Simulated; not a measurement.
# InSbO3: a trial structure relaxed

Where does InSbO3 go from the start given, cubic perovskite type (Pm-3m, No. 221)?

Method: DFT PBE, scalar-relativistic, plane waves, PAW.

## (1) The structure to begin with

Symmetry: Pm-3m, No. 221, cubic system. Conventional cell: a = 4.138 Å, b = 4.138 Å, c = 4.138 Å, α = 90.00°, β = 90.00°, γ = 90.00°. In (site symmetry m-3m) is surrounded by 12 O at 2.93 Å. Sb (site symmetry m-3m) is surrounded by 6 O at 2.07 Å. O (site symmetry 4/mmm) has 2 Sb at 2.07 Å and 4 In at 2.93 Å in its first shell of neighbours.

Coordinates:

```
CELL_PARAMETERS angstrom
4.13758 0.00000 0.00000
0.00000 4.13758 0.00000
0.00000 0.00000 4.13758
ATOMIC_POSITIONS crystal
In 0.00000 0.00000 0.00000
Sb 0.50000 0.50000 0.50000
O 0.00000 0.50000 0.50000
O 0.50000 0.00000 0.50000
O 0.50000 0.50000 0.00000
```

## (2) A first look at the start

input.yaml

```yaml
crystal:
  lattice:
    - [4.1375814707, 0.0, 0.0]
    - [0.0, 4.1375814707, 0.0]
    - [0.0, 0.0, 4.1375814707]
  atoms:
    - { symbol: In, position: [0.0, 0.0, 0.0] }
    - { symbol: Sb, position: [0.5, 0.5, 0.5] }
    - { symbol: O, position: [0.0, 0.5, 0.5] }
    - { symbol: O, position: [0.5, 0.0, 0.5] }
    - { symbol: O, position: [0.5, 0.5, 0.0] }
basis:
  ecutwfc: 420
kpoints:
  mp_grid: { grid: [4, 4, 4] }
hamiltonian:
  xc: pbe
scf:
  occupations: { method: gaussian, width: 0.1 }
  lower_state_search: "off"
output:
  forces: true
  stress: true
  eigenvalues: true
```

Run with:

```
$ dft run input.yaml --threads 1 --pin off --max-ram 2560MiB --backend cpu --events-out ev --progress --plain --runs-dir out
```

Standard output, shortened:

```text
Warning: RAYON_NUM_THREADS=1 ignored (pool sized by the plan → 1); use --threads N
[...]
Pseudopotentials: kind: paw
Pseudopotential: In, paw, valence charge 13, recommended cutoff 420 eV (normal), In.paw
Pseudopotential: Sb, paw, valence charge 15, recommended cutoff 420 eV (normal), Sb.paw
Pseudopotential: O, paw, valence charge 6, recommended cutoff 420 eV (normal), O.paw
Functional definition: PBE
[...]
Crystal: 5 atoms, lattice volume = 70.834 Å³
Basis set: ecut = 420 eV, 1357 PW (Γ), exchange–correlation on 60×60×60 points (8 copies of the dense FFT grid, shifted against one another)
Bands: 28, of which v1, the nominal top of the filled ones, is band 23 counted from 1 (22 counted from 0)
Symmetry: 48 space group operations
Space group: Pm-3m (ITA 221), of the structure as read, at distance tolerance 4.1e-5 Å
k-points: 10 of 64
[...]
SCF iter   1: F=—  HF=-13781.963700 eV  |F-HF|=—  |Δ(HF+E_count)|=         —  Δρ=2.99e-3  dr2=3.06e-3  ethr=1.77e-3  ⟨swp⟩=6.3  Hψ=1317  notcnv=0
[...]
SCF iter   6: F=-13781.963372 eV  HF=-13781.963372 eV  |F-HF|=1.79e-8  |Δ(HF+E_count)|=   1.70e-6  Δρ=1.19e-5  dr2=7.91e-8  ethr=2.17e-10  ⟨swp⟩=5.4  Hψ=1311  notcnv=0
[...]
SCF converged after 6 iterations
Free energy (F): -13781.963372 eV
[...]
E sigma→0 (E₀):  -13781.952170 eV
Entropy (-TS):   -0.022404 eV (-4.481 meV/atom)
Fermi energy:    9.970092 eV
[...]
--- Forces (eV/Å), atoms counted from 1 ---
  atom   1  In     0.00000000    -0.00000000    -0.00000000
  atom   2  Sb     0.00000000    -0.00000000    -0.00000000
  atom   3  O      0.00000000     0.00000000     0.00000000
  atom   4  O      0.00000000    -0.00000000    -0.00000000
  atom   5  O      0.00000000    -0.00000000    -0.00000000
[...]
--- Stress (GPa, compression-positive) ---
       -0.979036      -0.000000       0.000000
        0.000000      -0.979036       0.000000
       -0.000000       0.000000      -0.979036
  P = ⅓ Tr σ = -0.9790 GPa (-9.790 kbar)
--- Band table (eV; the first three rows and the last of 10) ---
  k-point 0: bands = ["-20.1021", "-20.1021", "-19.9334", "-19.9334", "-19.9334", "-10.0415", "-7.4398", "-7.4398", "-3.6696", "-3.6696", "-3.6693", "-3.6693", "-3.6693", "2.5807", "2.5807", "2.5807", "6.0989", "6.9088", "7.0824", "7.0824", "7.0824", "7.3772", "7.3772", "7.3772", [...]
[...]
```

Wall time 1.8 s (1 thread of Arm Neoverse V1, shared host); peak memory 0.32 GiB.

Read-out: pressure -1.0 GPa, largest force 0.00 eV/Å, gap on this mesh none (metal). The gap decides the next run's mesh: 10×10×10 points.

[end of part 1 of 2]
